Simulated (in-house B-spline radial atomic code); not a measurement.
# Rh²⁵⁺: excited configurations in jj coupling

Wanted: excitation energies of Rh²⁵⁺ as differences of total energies (ΔSCF).

Program: in-house B-spline radial atomic code version 1. Level of theory: Dirac-Hartree-Fock, average of configuration, Fermi nucleus, basis-set limit. These are calculated values, not measurements, unless marked.

## (1) The system

| Quantity | Value |
| --- | --- |
| element | rhodium (Z = 45) |
| charge | +25 |
| electrons | 20 |
| configuration | 1s2 2s2 2p6 3s2 3p6 3d-2 |
| Hamiltonian | Dirac-Coulomb |
| nucleus | Fermi, rms radius 4.495 fm |

In configurations, a minus sign after the shell means j = l − 1/2 and a plus sign j = l + 1/2; the count of electrons follows.

Settings of the run:

```ini
Z = 45
electrons = 20.0
configuration = 1s2 2s2 2p6 3s2 3p6 3d-2
hamiltonian = dirac
method = hf
spin_polarised = False
nucleus = fermi
rms_radius = 4.4945
mass_number = 103
atomic_mass = 102.905494081
speed_of_light = 137.035999084
```

The reference is known from an earlier run: -4390.207577 hartree in all. Up to eight levels, counted from the top:

```csv
orbital,occupation,energy (eV),<r> (bohr)
1s1/2,2,-24438.0,0.03262
2s1/2,2,-4525.67,0.1402
2p1/2,2,-4267.41,0.1194
2p3/2,4,-4114.60,0.1239
3s1/2,2,-1548.78,0.3591
3p1/2,2,-1450.12,0.3468
3p3/2,4,-1409.96,0.3554
3d3/2,2,-1273.82,0.3154
```

## (2) Configuration 1s2 2s2 2p6 3s2 3p6 3d-1 6d+1

The settings differ from step 1 so:

```diff
@@ -2,3 +2,3 @@
 electrons = 20.0
-configuration = 1s2 2s2 2p6 3s2 3p6 3d-2
+configuration = 1s2 2s2 2p6 3s2 3p6 3d-1 6d+1
 hamiltonian = dirac
```

Main fields of the result record, rounded:

```text
{
  "status": "converged",
  "iterations": 8,
  "energy [hartree]": {"total": -4353.60838451, "kinetic": 4557.99223618, "nuclear": -9692.09207838, "coulomb": 878.188658898, "exact_exchange": -97.697201221},
  "breit [hartree]": {"gaunt": 3.254722, "retardation": -0.3148246, "frequency_dependence": -0.02481099},
  "qed [hartree]": {"self_energy": 2.309493, "uehling": -0.2776321, "wichmann_kroll": 0.004745514},
  "recoil [hartree]": 0.01725328,
  "total_with_corrections [hartree]": -4348.63943802,
  "orbitals [hartree, bohr; first row names the columns]": [
    ["name", "occ", "eps", "<r>"],
    ["1s1/2", 2.0, -900.66919, 0.032622],
    ["2s1/2", 2.0, -168.8236, 0.14002],
    ["2p1/2", 2.0, -159.28905, 0.11918],
    ["2p3/2", 4.0, -153.77285, 0.12374],
    ["3s1/2", 2.0, -58.653357, 0.35615],
    ["3p1/2", 2.0, -54.938598, 0.34376],
    ["3p3/2", 4.0, -53.593135, 0.3518],
    ["3d3/2", 1.0, -48.760986, 0.31118],
    ["6d5/2", 1.0, -10.144429, 1.81]
  ],
  "sum_r [bohr^k]": {"-1": 215.3816, "1": 6.006799, "2": 5.097005},
  "energy_minus_base [hartree]": 36.5991922,
  "energy_minus_base_with_corrections [hartree]": 36.5826235
}
```

It took 0.64 s on 1 thread, shared host.

energy_minus_base is the energy less that of the reference run.

## (3) Configuration 1s2 2s2 2p6 3s2 3p6 3d+1 5g+1

The settings differ from step 2 so:

```diff
@@ -2,3 +2,3 @@
 electrons = 20.0
-configuration = 1s2 2s2 2p6 3s2 3p6 3d-1 6d+1
+configuration = 1s2 2s2 2p6 3s2 3p6 3d+1 5g+1
 hamiltonian = dirac
```

From the record:

```text
{
  "status": "converged",
  "iterations": 8,
  "energy [hartree]": {"total": -4356.7831419, "kinetic": 4560.66127475, "nuclear": -9703.60679237, "coulomb": 883.815769709, "exact_exchange": -97.6533939874},
  "breit [hartree]": {"gaunt": 3.242889, "retardation": -0.3143975, "frequency_dependence": -0.02491321},
  "qed [hartree]": {"self_energy": 2.310326, "uehling": -0.2776464, "wichmann_kroll": 0.004745759},
  "recoil [hartree]": 0.01729399,
  "total_with_corrections [hartree]": -4351.82484377,
  "orbitals [hartree, bohr; first row names the columns]": [
    ["name", "occ", "eps", "<r>"],
    ["1s1/2", 2.0, -900.41683, 0.032622],
    ["2s1/2", 2.0, -168.55001, 0.14],
    ["2p1/2", 2.0, -158.90639, 0.11906],
    ["2p3/2", 4.0, -153.56431, 0.12378],
    ["3s1/2", 2.0, -58.317592, 0.35601],
    ["3p1/2", 2.0, -54.431706, 0.34397],
    ["3p3/2", 4.0, -53.342683, 0.35143],
    ["3d5/2", 1.0, -48.175045, 0.31333],
    ["5g9/2", 1.0, -13.572684, 1.048]
  ],
  "sum_r [bohr^k]": {"-1": 215.6375, "1": 5.245533, "2": 2.602979},
  "energy_minus_base [hartree]": 33.4244348,
  "energy_minus_base_with_corrections [hartree]": 33.3972177
}
```

It took 0.54 s on 1 thread, shared host.

## (4) Configuration 1s2 2s2 2p6 3s2 3p-1 3p+4 3d-2 5p-1

The settings differ from step 3 so:

```diff
@@ -2,3 +2,3 @@
 electrons = 20.0
-configuration = 1s2 2s2 2p6 3s2 3p6 3d+1 5g+1
+configuration = 1s2 2s2 2p6 3s2 3p-1 3p+4 3d-2 5p-1
 hamiltonian = dirac
```

From the record:

```text
{
  "status": "converged",
  "iterations": 12,
  "energy [hartree]": {"total": -4353.03532708, "kinetic": 4555.22104887, "nuclear": -9697.37487671, "coulomb": 884.783365122, "exact_exchange": -95.664864361},
  "breit [hartree]": {"gaunt": 3.226644, "retardation": -0.3116744, "frequency_dependence": -0.0248146},
  "qed [hartree]": {"self_energy": 2.308937, "uehling": -0.2775697, "wichmann_kroll": 0.004744241},
  "recoil [hartree]": 0.01720587,
  "total_with_corrections [hartree]": -4348.09185533,
  "orbitals [hartree, bohr; first row names the columns]": [
    ["name", "occ", "eps", "<r>"],
    ["1s1/2", 2.0, -900.43315, 0.032617],
    ["2s1/2", 2.0, -168.28036, 0.14001],
    ["2p1/2", 2.0, -158.75325, 0.11945],
    ["2p3/2", 4.0, -153.24102, 0.12372],
    ["3s1/2", 2.0, -58.099191, 0.35689],
    ["3p1/2", 1.0, -54.172699, 0.34596],
    ["3p3/2", 4.0, -53.157532, 0.35247],
    ["3d3/2", 2.0, -48.154686, 0.31186],
    ["5p1/2", 1.0, -16.708628, 1.1805]
  ],
  "sum_r [bohr^k]": {"-1": 215.499, "1": 5.352827, "2": 2.954026},
  "energy_minus_base [hartree]": 37.1722496,
  "energy_minus_base_with_corrections [hartree]": 37.1302062
}
```

Wall time 0.64 s (1 thread, shared host).

## (5) Run with 1s2 2s2 2p6 3s2 3p-2 3p+3 3d-1 3d+1 4p-1

The settings differ from step 4 so:

```diff
@@ -2,3 +2,3 @@
 electrons = 20.0
-configuration = 1s2 2s2 2p6 3s2 3p-1 3p+4 3d-2 5p-1
+configuration = 1s2 2s2 2p6 3s2 3p-2 3p+3 3d-1 3d+1 4p-1
 hamiltonian = dirac
```

From the record:

```text
{
  "status": "converged",
  "iterations": 8,
  "energy [hartree]": {"total": -4364.53668458, "kinetic": 4569.24703414, "nuclear": -9734.3454577, "coulomb": 895.79527792, "exact_exchange": -95.2335389383},
  "breit [hartree]": {"gaunt": 3.24323, "retardation": -0.3132769, "frequency_dependence": -0.02374302},
  "qed [hartree]": {"self_energy": 2.307174, "uehling": -0.2776215, "wichmann_kroll": 0.004745273},
  "recoil [hartree]": 0.01719891,
  "total_with_corrections [hartree]": -4359.5789778,
  "orbitals [hartree, bohr; first row names the columns]": [
    ["name", "occ", "eps", "<r>"],
    ["1s1/2", 2.0, -899.6535, 0.032619],
    ["2s1/2", 2.0, -167.62559, 0.14005],
    ["2p1/2", 2.0, -158.12149, 0.11914],
    ["2p3/2", 4.0, -152.56646, 0.124],
    ["3s1/2", 2.0, -57.567678, 0.35734],
    ["3p1/2", 2.0, -53.990899, 0.34473],
    ["3p3/2", 3.0, -52.745162, 0.35262],
    ["3d3/2", 1.0, -47.723675, 0.31272],
    ["3d5/2", 1.0, -47.366068, 0.315],
    ["4p1/2", 1.0, -26.465563, 0.70833]
  ],
  "sum_r [bohr^k]": {"-1": 216.3206, "1": 4.877683, "2": 1.948808},
  "energy_minus_base [hartree]": 25.6708921,
  "energy_minus_base_with_corrections [hartree]": 25.6430837
}
```

It took 0.61 s on 1 thread, shared host.

## (6) Configuration 1s2 2s2 2p6 3s2 3p6 3d-1 5f-1

The settings differ from step 5 so:

```diff
@@ -2,3 +2,3 @@
 electrons = 20.0
-configuration = 1s2 2s2 2p6 3s2 3p-2 3p+3 3d-1 3d+1 4p-1
+configuration = 1s2 2s2 2p6 3s2 3p6 3d-1 5f-1
 hamiltonian = dirac
```

From the record:

```text
{
  "status": "converged",
  "iterations": 8,
  "energy [hartree]": {"total": -4357.48097781, "kinetic": 4561.87117262, "nuclear": -9706.1119137, "coulomb": 884.509863453, "exact_exchange": -97.750100186},
  "breit [hartree]": {"gaunt": 3.2539, "retardation": -0.3145088, "frequency_dependence": -0.02480174},
  "qed [hartree]": {"self_energy": 2.309421, "uehling": -0.2776322, "wichmann_kroll": 0.004745516},
  "recoil [hartree]": 0.01729011,
  "total_with_corrections [hartree]": -4352.51256347,
  "orbitals [hartree, bohr; first row names the columns]": [
    ["name", "occ", "eps", "<r>"],
    ["1s1/2", 2.0, -900.35732, 0.032622],
    ["2s1/2", 2.0, -168.49204, 0.14001],
    ["2p1/2", 2.0, -158.96566, 0.11917],
    ["2p3/2", 4.0, -153.44243, 0.12373],
    ["3s1/2", 2.0, -58.316328, 0.35628],
    ["3p1/2", 2.0, -54.609886, 0.3439],
    ["3p3/2", 4.0, -53.253494, 0.35194],
    ["3d3/2", 1.0, -48.437636, 0.31133],
    ["5f5/2", 1.0, -14.017397, 1.1549]
  ],
  "sum_r [bohr^k]": {"-1": 215.6932, "1": 5.352874, "2": 2.922722},
  "energy_minus_base [hartree]": 32.7265989,
  "energy_minus_base_with_corrections [hartree]": 32.709498
}
```

It took 0.61 s on 1 thread, shared host.

## (7) 1s2 2s2 2p6 3s2 3p6 3d-1 3d+1

The settings differ from step 6 so:

```diff
@@ -2,3 +2,3 @@
 electrons = 20.0
-configuration = 1s2 2s2 2p6 3s2 3p6 3d-1 5f-1
+configuration = 1s2 2s2 2p6 3s2 3p6 3d-1 3d+1
 hamiltonian = dirac
```

From the record:

```text
{
  "status": "converged",
  "iterations": 8,
  "energy [hartree]": {"total": -4389.93047925, "kinetic": 4593.95101091, "nuclear": -9805.22330648, "coulomb": 920.428148607, "exact_exchange": -99.0863322832},
  "breit [hartree]": {"gaunt": 3.26389, "retardation": -0.3177284, "frequency_dependence": -0.02476505},
  "qed [hartree]": {"self_energy": 2.308158, "uehling": -0.2774646, "wichmann_kroll": 0.004742644},
  "recoil [hartree]": 0.01725395,
  "total_with_corrections [hartree]": -4384.9563925,
  "orbitals [hartree, bohr; first row names the columns]": [
    ["name", "occ", "eps", "<r>"],
    ["1s1/2", 2.0, -898.10972, 0.032621],
    ["2s1/2", 2.0, -166.33845, 0.14017],
    ["2p1/2", 2.0, -156.73457, 0.11929],
    ["2p3/2", 4.0, -151.29436, 0.12393],
    ["3s1/2", 2.0, -56.924211, 0.35903],
    ["3p1/2", 2.0, -53.125127, 0.34716],
    ["3p3/2", 4.0, -51.906243, 0.35512],
    ["3d3/2", 1.0, -46.788805, 0.31543],
    ["3d5/2", 1.0, -46.533284, 0.31784]
  ],
  "sum_r [bohr^k]": {"-1": 217.8957, "1": 4.545995, "2": 1.544827},
  "energy_minus_base [hartree]": 0.277097474,
  "energy_minus_base_with_corrections [hartree]": 0.265669011
}
```

Wall time 0.52 s (1 thread, shared host).

## (8) Energies above the reference

| net move | configuration | energy above the reference (eV) | with Breit, QED, recoil (eV) | largest <r> (bohr) |
| --- | --- | --- | --- | --- |
| 3d3/2 → 3d5/2 | 1s2 2s2 2p6 3s2 3p6 3d-1 3d+1 | 7.540 | 7.229 | 0.359 |
| 3d3/2, 3p3/2 → 3d5/2, 4p1/2 | 1s2 2s2 2p6 3s2 3p-2 3p+3 3d-1 3d+1 4p-1 | 698.54 | 697.78 | 0.708 |
| 3d3/2 → 5f5/2 | 1s2 2s2 2p6 3s2 3p6 3d-1 5f-1 | 890.54 | 890.07 | 1.15 |
| 2×3d3/2 → 3d5/2, 5g9/2 | 1s2 2s2 2p6 3s2 3p6 3d+1 5g+1 | 909.53 | 908.78 | 1.05 |
| 3d3/2 → 6d5/2 | 1s2 2s2 2p6 3s2 3p6 3d-1 6d+1 | 995.91 | 995.46 | 1.81 |
| 3p1/2 → 5p1/2 | 1s2 2s2 2p6 3s2 3p-1 3p+4 3d-2 5p-1 | 1011.51 | 1010.36 | 1.18 |

What this shows: The lowest of them is 3d3/2 → 3d5/2 at 7.540 eV and the highest 3p1/2 → 5p1/2 at 1011.51 eV. Two partly filled shells share a symmetry and can mix in the average, which may lower the energy, for: 3p1/2 → 5p1/2. These are averages over configurations, without correlation, not spectroscopic levels.
